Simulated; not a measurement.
**A Zn vacancy in zincblende ZnO, 63 atoms, charge −2**

Aim: the barrier for an atom's jump, from a relaxed start and a climbing-image band; single points by other levels frame it (PBEsol and HSE06).

All numbers are computed with an electronic-structure code (PAW, plane waves).

## Step 1: Starting point

63 atoms (31 Zn, 32 O); a = 9.097 Å, b = 9.097 Å, c = 9.097 Å, α = 90.00°, β = 90.00°, γ = 90.00°. All atoms were shaken off their sites by about 0.02 Å along each axis. Defect site 1: (0.500, 0.500, 0.500).

Plan of the steps: (2) PBEsol relaxation at the single k point (¼, ¼, ¼), on 1 × NVIDIA GB200 with 8 threads of Arm Neoverse-V2; (3) HSE06 single point at the single k point (¼, ¼, ¼), on 1 × NVIDIA GB200 with 8 threads of Arm Neoverse-V2; (4) PBEsol band at the single k point (¼, ¼, ¼), on 1 × NVIDIA GB200 with 8 threads of Arm Neoverse-V2; (5) HSE06 single point at the single k point (¼, ¼, ¼), on 1 × NVIDIA GB200 with 8 threads of Arm Neoverse-V2.

## Step 2: Relaxation of the positions (PBEsol)

Input file in.yaml:

```yaml
crystal:
  lattice:
    - [9.097311, 0.000000, 0.000000]
    - [0.000000, 9.097311, 0.000000]
    - [0.000000, 0.000000, 9.097311]
  atoms:
    - { symbol: Zn, position: [0.001614, 0.999842, 0.000183] }
    - { symbol: Zn, position: [0.997806, 0.001955, 0.501527] }
    - { symbol: Zn, position: [0.003084, 0.503072, 0.999645] }
    - { symbol: Zn, position: [0.996420, 0.500018, 0.503162] }
    - { symbol: Zn, position: [0.500049, 0.002000, 0.004925] }
    - { symbol: Zn, position: [0.497276, 0.002848, 0.500351] }
    - { symbol: Zn, position: [0.498186, 0.498303, 0.000904] }
    - { symbol: Zn, position: [0.251307, 0.252790, 0.996518] }
    - { symbol: Zn, position: [0.245872, 0.248670, 0.499776] }
    - { symbol: Zn, position: [0.245589, 0.749768, 0.004649] }
    - { symbol: Zn, position: [0.251881, 0.747750, 0.498771] }
    - { symbol: Zn, position: [0.749844, 0.248024, 0.001369] }
    - { symbol: Zn, position: [0.749192, 0.251961, 0.498219] }
    - { symbol: Zn, position: [0.748635, 0.750389, 0.999223] }
    - { symbol: Zn, position: [0.747513, 0.750179, 0.499634] }
    - { symbol: Zn, position: [0.248198, 0.002039, 0.250373] }
    - { symbol: Zn, position: [0.252367, 0.996713, 0.749752] }
    - { symbol: Zn, position: [0.250667, 0.498929, 0.254164] }
    - { symbol: Zn, position: [0.254818, 0.498858, 0.745806] }
    - { symbol: Zn, position: [0.749450, 0.002090, 0.251480] }
    - { symbol: Zn, position: [0.748242, 0.003231, 0.751690] }
    - { symbol: Zn, position: [0.751445, 0.501876, 0.249263] }
    - { symbol: Zn, position: [0.745735, 0.499752, 0.754973] }
    - { symbol: Zn, position: [0.998041, 0.251438, 0.250558] }
    - { symbol: Zn, position: [0.998099, 0.247988, 0.748855] }
    - { symbol: Zn, position: [0.002984, 0.751370, 0.247947] }
    - { symbol: Zn, position: [0.995116, 0.747972, 0.752295] }
    - { symbol: Zn, position: [0.502294, 0.249052, 0.249927] }
    - { symbol: Zn, position: [0.502233, 0.250194, 0.750193] }
    - { symbol: Zn, position: [0.498993, 0.748252, 0.249119] }
    - { symbol: Zn, position: [0.500987, 0.748414, 0.742755] }
    - { symbol: O, position: [0.124560, 0.125011, 0.122924] }
    - { symbol: O, position: [0.127215, 0.125080, 0.627859] }
    - { symbol: O, position: [0.124784, 0.626595, 0.126527] }
    - { symbol: O, position: [0.123997, 0.625549, 0.629014] }
    - { symbol: O, position: [0.623908, 0.124280, 0.121745] }
    - { symbol: O, position: [0.624467, 0.127046, 0.625310] }
    - { symbol: O, position: [0.626411, 0.623848, 0.124048] }
    - { symbol: O, position: [0.624112, 0.628131, 0.622148] }
    - { symbol: O, position: [0.373293, 0.373076, 0.126912] }
    - { symbol: O, position: [0.371601, 0.377448, 0.623897] }
    - { symbol: O, position: [0.374137, 0.874017, 0.125264] }
    - { symbol: O, position: [0.377173, 0.876780, 0.624568] }
    - { symbol: O, position: [0.874092, 0.374917, 0.124394] }
    - { symbol: O, position: [0.877154, 0.373311, 0.622761] }
    - { symbol: O, position: [0.874233, 0.874556, 0.123870] }
    - { symbol: O, position: [0.877040, 0.879869, 0.620793] }
    - { symbol: O, position: [0.377076, 0.125785, 0.372962] }
    - { symbol: O, position: [0.375871, 0.121895, 0.874071] }
    - { symbol: O, position: [0.372120, 0.626407, 0.372834] }
    - { symbol: O, position: [0.377367, 0.623377, 0.874314] }
    - { symbol: O, position: [0.871661, 0.126713, 0.375591] }
    - { symbol: O, position: [0.877487, 0.125401, 0.874508] }
    - { symbol: O, position: [0.879436, 0.624230, 0.369958] }
    - { symbol: O, position: [0.872434, 0.622342, 0.874703] }
    - { symbol: O, position: [0.123291, 0.375940, 0.378248] }
    - { symbol: O, position: [0.125317, 0.377348, 0.875997] }
    - { symbol: O, position: [0.126577, 0.873461, 0.375156] }
    - { symbol: O, position: [0.129483, 0.875972, 0.877399] }
    - { symbol: O, position: [0.624659, 0.375994, 0.372601] }
    - { symbol: O, position: [0.626919, 0.373751, 0.873491] }
    - { symbol: O, position: [0.627222, 0.873002, 0.374663] }
    - { symbol: O, position: [0.626787, 0.875791, 0.876179] }
  symmetry: { detect: false }
kpoints:
  mp_grid: { grid: [1, 1, 1], shift: [0.25, 0.25, 0.25] }
hamiltonian:
  xc: pbesol
total_charge: -2
scf:
  occupations: { method: fermi_dirac, width: 0.01 }
relax:
  f_tol: 0.03
  max_steps: 80
  escape_saddle: false
  adjacent_minimum: "off"
output:
  forces: true
  eigenvalues: true
  populations: true
  charged_corrections: { epsilon: 8.5 }
```

Run with:

```bash
$ dft run in.yaml --threads 8 --pin off --max-ram 118750MiB --runs-dir r --events-out ev --progress --plain --backend cuda --devices 0, --max-vram 170GiB
```

The log of this run was not kept. Its report gave:

| item | value |
| --- | --- |
| plane waves | 14771 |
| k points | 1 |
| bands | 346 |
| electrons | 566 |
| SCF iterations of the last step | 4 |
| free energy (eV) | -119647.4428 |
| E at zero smearing (eV) | -119647.4428 |
| Fermi energy (eV) | 7.877 |
| largest force (eV/Å) | 0.019 on atom 36 |
| monopole term (eV) | 1.057 |

Run time: 3.5 s. Hardware: 1 × NVIDIA GB200 with 8 threads of Arm Neoverse-V2, shared host; peak host memory 1.8 GiB.

Recorded steps of the relaxation:

```csv
accepted step,energy change (eV),largest force component (eV/Å),SCF cycles
1,0.000,1.478,8
2,-0.601,1.026,6
3,-0.981,0.173,6
4,-1.000,0.013,7
5,-1.000,0.013,4
```

Largest shifts, less the median shift:

| atom | shift (Å) | dx | dy | dz |
| --- | --- | --- | --- | --- |
| O39 | 0.175 | 0.109 | 0.066 | 0.120 |
| O41 | 0.167 | -0.060 | -0.118 | 0.103 |
| O60 | 0.164 | 0.102 | -0.103 | -0.076 |
| O50 | 0.131 | -0.065 | 0.085 | -0.075 |
| Zn9 | 0.085 | 0.073 | 0.044 | 0.008 |
| Zn23 | 0.078 | 0.010 | 0.007 | -0.077 |
| Zn22 | 0.060 | -0.042 | -0.022 | 0.037 |
| Zn28 | 0.056 | -0.013 | 0.043 | 0.033 |

Neighbours of the vacant site, before and after:

```
atom  before (Å)  after (Å)  own shift (Å)
 O41       1.969      2.132          0.168
 O60       1.975      2.134          0.160
 O39       1.967      2.136          0.174
 O50       2.004      2.136          0.133
Zn18       3.185      3.167          0.034
Zn19       3.158      3.167          0.013
Zn13       3.199      3.167          0.034
Zn29       3.216      3.167          0.055
```

At the single k point (¼, ¼, ¼) the filled levels end at 7.007 eV and the empty ones begin at 8.742 eV, a spacing of 1.74 eV.

## Step 3: Single point with HSE06

Input file in.yaml:

```yaml
crystal:
  lattice:
    - [9.097311, 0.000000, 0.000000]
    - [0.000000, 9.097311, 0.000000]
    - [0.000000, 0.000000, 9.097311]
  atoms:
    - { symbol: Zn, position: [0.000061, 0.000281, 0.999969] }
    - { symbol: Zn, position: [0.999859, 0.000225, 0.499918] }
    - { symbol: Zn, position: [0.000227, 0.500302, 0.999994] }
    - { symbol: Zn, position: [0.999708, 0.500231, 0.499961] }
    - { symbol: Zn, position: [0.500031, 0.000388, 0.999930] }
    - { symbol: Zn, position: [0.499923, 0.000134, 0.499896] }
    - { symbol: Zn, position: [0.499958, 0.500248, 0.999872] }
    - { symbol: Zn, position: [0.250115, 0.250483, 0.997965] }
    - { symbol: Zn, position: [0.253485, 0.253726, 0.500684] }
    - { symbol: Zn, position: [0.250122, 0.750130, 0.001729] }
    - { symbol: Zn, position: [0.253415, 0.746780, 0.499322] }
    - { symbol: Zn, position: [0.750031, 0.250197, 0.001938] }
    - { symbol: Zn, position: [0.746245, 0.253951, 0.499349] }
    - { symbol: Zn, position: [0.749920, 0.750296, 0.998004] }
    - { symbol: Zn, position: [0.746276, 0.746529, 0.500261] }
    - { symbol: Zn, position: [0.250131, 0.998502, 0.249863] }
    - { symbol: Zn, position: [0.249998, 0.001980, 0.750074] }
    - { symbol: Zn, position: [0.253806, 0.500897, 0.253930] }
    - { symbol: Zn, position: [0.253660, 0.499678, 0.745954] }
    - { symbol: Zn, position: [0.750111, 0.002221, 0.249979] }
    - { symbol: Zn, position: [0.749902, 0.998246, 0.749853] }
    - { symbol: Zn, position: [0.746463, 0.499683, 0.253382] }
    - { symbol: Zn, position: [0.746412, 0.500656, 0.746530] }
    - { symbol: Zn, position: [0.998231, 0.250374, 0.250046] }
    - { symbol: Zn, position: [0.001827, 0.250137, 0.750015] }
    - { symbol: Zn, position: [0.001992, 0.750319, 0.249893] }
    - { symbol: Zn, position: [0.997901, 0.750159, 0.749906] }
    - { symbol: Zn, position: [0.500527, 0.253949, 0.253644] }
    - { symbol: Zn, position: [0.499473, 0.253866, 0.746244] }
    - { symbol: Zn, position: [0.499425, 0.746670, 0.253467] }
    - { symbol: Zn, position: [0.500609, 0.746482, 0.746081] }
    - { symbol: O, position: [0.124774, 0.125198, 0.124671] }
    - { symbol: O, position: [0.123608, 0.123772, 0.624613] }
    - { symbol: O, position: [0.123909, 0.624768, 0.123823] }
    - { symbol: O, position: [0.123225, 0.626166, 0.625777] }
    - { symbol: O, position: [0.624475, 0.124084, 0.123840] }
    - { symbol: O, position: [0.625842, 0.123536, 0.625794] }
    - { symbol: O, position: [0.625848, 0.626178, 0.123257] }
    - { symbol: O, position: [0.635682, 0.635553, 0.635399] }
    - { symbol: O, position: [0.373848, 0.374275, 0.123522] }
    - { symbol: O, position: [0.364625, 0.364699, 0.635248] }
    - { symbol: O, position: [0.375298, 0.876448, 0.123568] }
    - { symbol: O, position: [0.373738, 0.876588, 0.625883] }
    - { symbol: O, position: [0.876188, 0.375602, 0.123632] }
    - { symbol: O, position: [0.876331, 0.373935, 0.625920] }
    - { symbol: O, position: [0.874958, 0.875314, 0.124654] }
    - { symbol: O, position: [0.875821, 0.876112, 0.624282] }
    - { symbol: O, position: [0.373862, 0.123768, 0.373901] }
    - { symbol: O, position: [0.375299, 0.124048, 0.876019] }
    - { symbol: O, position: [0.364602, 0.635911, 0.364627] }
    - { symbol: O, position: [0.373766, 0.626062, 0.876153] }
    - { symbol: O, position: [0.876053, 0.124143, 0.375365] }
    - { symbol: O, position: [0.874865, 0.124839, 0.874981] }
    - { symbol: O, position: [0.876388, 0.626145, 0.373547] }
    - { symbol: O, position: [0.876008, 0.624627, 0.876125] }
    - { symbol: O, position: [0.123455, 0.374199, 0.374038] }
    - { symbol: O, position: [0.123731, 0.375645, 0.875860] }
    - { symbol: O, position: [0.123690, 0.876530, 0.375211] }
    - { symbol: O, position: [0.124603, 0.875129, 0.875020] }
    - { symbol: O, position: [0.635518, 0.364836, 0.364316] }
    - { symbol: O, position: [0.625836, 0.373938, 0.876442] }
    - { symbol: O, position: [0.625878, 0.876673, 0.373663] }
    - { symbol: O, position: [0.624258, 0.876226, 0.875914] }
  symmetry: { detect: false }
kpoints:
  mp_grid: { grid: [1, 1, 1], shift: [0.25, 0.25, 0.25] }
hamiltonian:
  xc: hse06
total_charge: -2
scf:
  occupations: { method: fermi_dirac, width: 0.01 }
output:
  forces: true
  eigenvalues: true
  populations: true
  charged_corrections: { epsilon: 8.5 }
  eigenstates: { kpoints: [[0.25, 0.25, 0.25]], e_range: [-6.0, 6.0], localisation: true }
```

Run with:

```bash
$ dft run in.yaml --threads 8 --pin off --max-ram 118750MiB --runs-dir r --events-out ev --progress --plain --backend cuda --devices 0, --max-vram 170GiB
```

The log of this run was not kept. Its report gave:

```
                   item             value
            plane waves             14771
               k points                 1
                  bands               346
              electrons               566
         SCF iterations                20
   outer exchange loops                 2
       free energy (eV)      -121035.3442
E at zero smearing (eV)      -121035.3442
      Fermi energy (eV)             7.619
   largest force (eV/Å)  0.094 on atom 41
     monopole term (eV)             1.057
```

Run time: 15 s. Hardware: 1 × NVIDIA GB200 with 8 threads of Arm Neoverse-V2, shared host; peak host memory 3.1 GiB.

Spacing of the frontier levels at the single k point (¼, ¼, ¼): 3.41 eV (5.913 to 9.319 eV).

Frontier states and how far they spread:

| level (eV) | spin | filling | atoms sharing it | main element | its share | largest atom |
| --- | --- | --- | --- | --- | --- | --- |
| -0.50 | both | 2.00 | 26.3 | O | 0.72 | – |
| -0.49 | both | 2.00 | 9.5 | O | 0.80 | O50 (0.18) |
| -0.31 | both | 2.00 | 31.9 | O | 0.75 | – |
| -0.31 | both | 2.00 | 32.0 | O | 0.75 | – |
| -0.19 | both | 2.00 | 2.8 | O | 0.83 | O39 (0.59) |
| 0.00 | both | 2.00 | 7.7 | O | 0.82 | O50 (0.26) |
| 0.00 | both | 2.00 | 7.6 | O | 0.82 | O60 (0.32) |
| 3.41 | both | 0.00 | 62.4 | O | 0.51 | – |

The largest force by HSE06 is only 0.09 eV/Å (on O41), so the positions lie close to this level's own in this cell.

## Step 4: The band

Changes to in.yaml since step 3:

```diff
@@ -73,3 +73,3 @@
 hamiltonian:
-  xc: hse06
+  xc: pbesol
 total_charge: -2
@@ -77,7 +77,70 @@
   occupations: { method: fermi_dirac, width: 0.01 }
-output:
-  forces: true
-  eigenvalues: true
-  populations: true
-  charged_corrections: { epsilon: 8.5 }
-  eigenstates: { kpoints: [[0.25, 0.25, 0.25]], e_range: [-6.0, 6.0], localisation: true }
+neb:
+  images: 5
+  f_tol: 0.06
+  max_iterations: 90
+  relax_end_points: true
+  final_atoms:
+    - { symbol: Zn, position: [0.000061, 0.000281, 0.999969] }
+    - { symbol: Zn, position: [0.999859, 0.000225, 0.499918] }
+    - { symbol: Zn, position: [0.000227, 0.500302, 0.999994] }
+    - { symbol: Zn, position: [0.999708, 0.500231, 0.499961] }
+    - { symbol: Zn, position: [0.500031, 0.000388, 0.999930] }
+    - { symbol: Zn, position: [0.499923, 0.000134, 0.499896] }
+    - { symbol: Zn, position: [0.499958, 0.500248, 0.999872] }
+    - { symbol: Zn, position: [0.250115, 0.250483, 0.997965] }
+    - { symbol: Zn, position: [0.253485, 0.253726, 0.500684] }
+    - { symbol: Zn, position: [0.250122, 0.750130, 0.001729] }
+    - { symbol: Zn, position: [0.253415, 0.746780, 0.499322] }
+    - { symbol: Zn, position: [0.750031, 0.250197, 0.001938] }
+    - { symbol: Zn, position: [0.746245, 0.253951, 0.499349] }
+    - { symbol: Zn, position: [0.749920, 0.750296, 0.998004] }
+    - { symbol: Zn, position: [0.746276, 0.746529, 0.500261] }
+    - { symbol: Zn, position: [0.250131, 0.998502, 0.249863] }
+    - { symbol: Zn, position: [0.249998, 0.001980, 0.750074] }
+    - { symbol: Zn, position: [0.500000, 0.500000, 0.500000] }
+    - { symbol: Zn, position: [0.253660, 0.499678, 0.745954] }
+    - { symbol: Zn, position: [0.750111, 0.002221, 0.249979] }
+    - { symbol: Zn, position: [0.749902, 0.998246, 0.749853] }
+    - { symbol: Zn, position: [0.746463, 0.499683, 0.253382] }
+    - { symbol: Zn, position: [0.746412, 0.500656, 0.746530] }
+    - { symbol: Zn, position: [0.998231, 0.250374, 0.250046] }
+    - { symbol: Zn, position: [0.001827, 0.250137, 0.750015] }
+    - { symbol: Zn, position: [0.001992, 0.750319, 0.249893] }
+    - { symbol: Zn, position: [0.997901, 0.750159, 0.749906] }
+    - { symbol: Zn, position: [0.500527, 0.253949, 0.253644] }
+    - { symbol: Zn, position: [0.499473, 0.253866, 0.746244] }
+    - { symbol: Zn, position: [0.499425, 0.746670, 0.253467] }
+    - { symbol: Zn, position: [0.500609, 0.746482, 0.746081] }
+    - { symbol: O, position: [0.124774, 0.125198, 0.124671] }
+    - { symbol: O, position: [0.123608, 0.123772, 0.624613] }
+    - { symbol: O, position: [0.123909, 0.624768, 0.123823] }
+    - { symbol: O, position: [0.123225, 0.626166, 0.625777] }
+    - { symbol: O, position: [0.624475, 0.124084, 0.123840] }
+    - { symbol: O, position: [0.625842, 0.123536, 0.625794] }
+    - { symbol: O, position: [0.625848, 0.626178, 0.123257] }
+    - { symbol: O, position: [0.635682, 0.635553, 0.635399] }
+    - { symbol: O, position: [0.373848, 0.374275, 0.123522] }
+    - { symbol: O, position: [0.364625, 0.364699, 0.635248] }
+    - { symbol: O, position: [0.375298, 0.876448, 0.123568] }
+    - { symbol: O, position: [0.373738, 0.876588, 0.625883] }
+    - { symbol: O, position: [0.876188, 0.375602, 0.123632] }
+    - { symbol: O, position: [0.876331, 0.373935, 0.625920] }
+    - { symbol: O, position: [0.874958, 0.875314, 0.124654] }
+    - { symbol: O, position: [0.875821, 0.876112, 0.624282] }
+    - { symbol: O, position: [0.373862, 0.123768, 0.373901] }
+    - { symbol: O, position: [0.375299, 0.124048, 0.876019] }
+    - { symbol: O, position: [0.364602, 0.635911, 0.364627] }
+    - { symbol: O, position: [0.373766, 0.626062, 0.876153] }
+    - { symbol: O, position: [0.876053, 0.124143, 0.375365] }
+    - { symbol: O, position: [0.874865, 0.124839, 0.874981] }
+    - { symbol: O, position: [0.876388, 0.626145, 0.373547] }
+    - { symbol: O, position: [0.876008, 0.624627, 0.876125] }
+    - { symbol: O, position: [0.123455, 0.374199, 0.374038] }
+    - { symbol: O, position: [0.123731, 0.375645, 0.875860] }
+    - { symbol: O, position: [0.123690, 0.876530, 0.375211] }
+    - { symbol: O, position: [0.124603, 0.875129, 0.875020] }
+    - { symbol: O, position: [0.635518, 0.364836, 0.364316] }
+    - { symbol: O, position: [0.625836, 0.373938, 0.876442] }
+    - { symbol: O, position: [0.625878, 0.876673, 0.373663] }
+    - { symbol: O, position: [0.624258, 0.876226, 0.875914] }
```

Run with:

```bash
$ dft run in.yaml --threads 8 --pin off --max-ram 118750MiB --runs-dir r --events-out ev --progress --plain --backend cuda --devices 0, --max-vram 170GiB
```

Only the run's report was kept, not its log:

| item | value |
| --- | --- |
| plane waves | 14771 |
| k points | 1 |
| bands | 346 |
| electrons | 566 |
| SCF iterations of the last step | 7 |
| free energy (eV) | -119646.4416 |
| E at zero smearing (eV) | -119646.4416 |
| Fermi energy (eV) | 7.827 |
| largest force (eV/Å) | 0.013 on atom 50 |

Wall time 26 s (1 × NVIDIA GB200 with 8 threads of Arm Neoverse-V2, shared host); peak host memory 2.3 GiB.

The converged band, image by image:

```
image  path (Å)  energy (eV)  Zn18: x      y  z (Å)
    0      0.00        0.000    2.309  4.557  2.309
    1      0.64        0.277    2.613  4.434  2.613
    2      1.27        0.786    2.994  4.222  2.994
    3      1.91        1.001    3.408  4.104  3.408
    4      2.55        0.793    3.825  4.218  3.824
    5      3.19        0.282    4.208  4.432  4.208
    6      3.83        0.000    4.513  4.555  4.513
```

At the highest image the nearest atoms to Zn18 are O50 at 1.85 Å, O56 at 2.23 Å, O40 at 2.24 Å, O41 at 2.24 Å, O60 at 2.24 Å.

The barrier read from these images is 1.00 eV, at the single k point (¼, ¼, ¼) in a cell of 63 atoms.

(Part 1 of 2 ends here.)
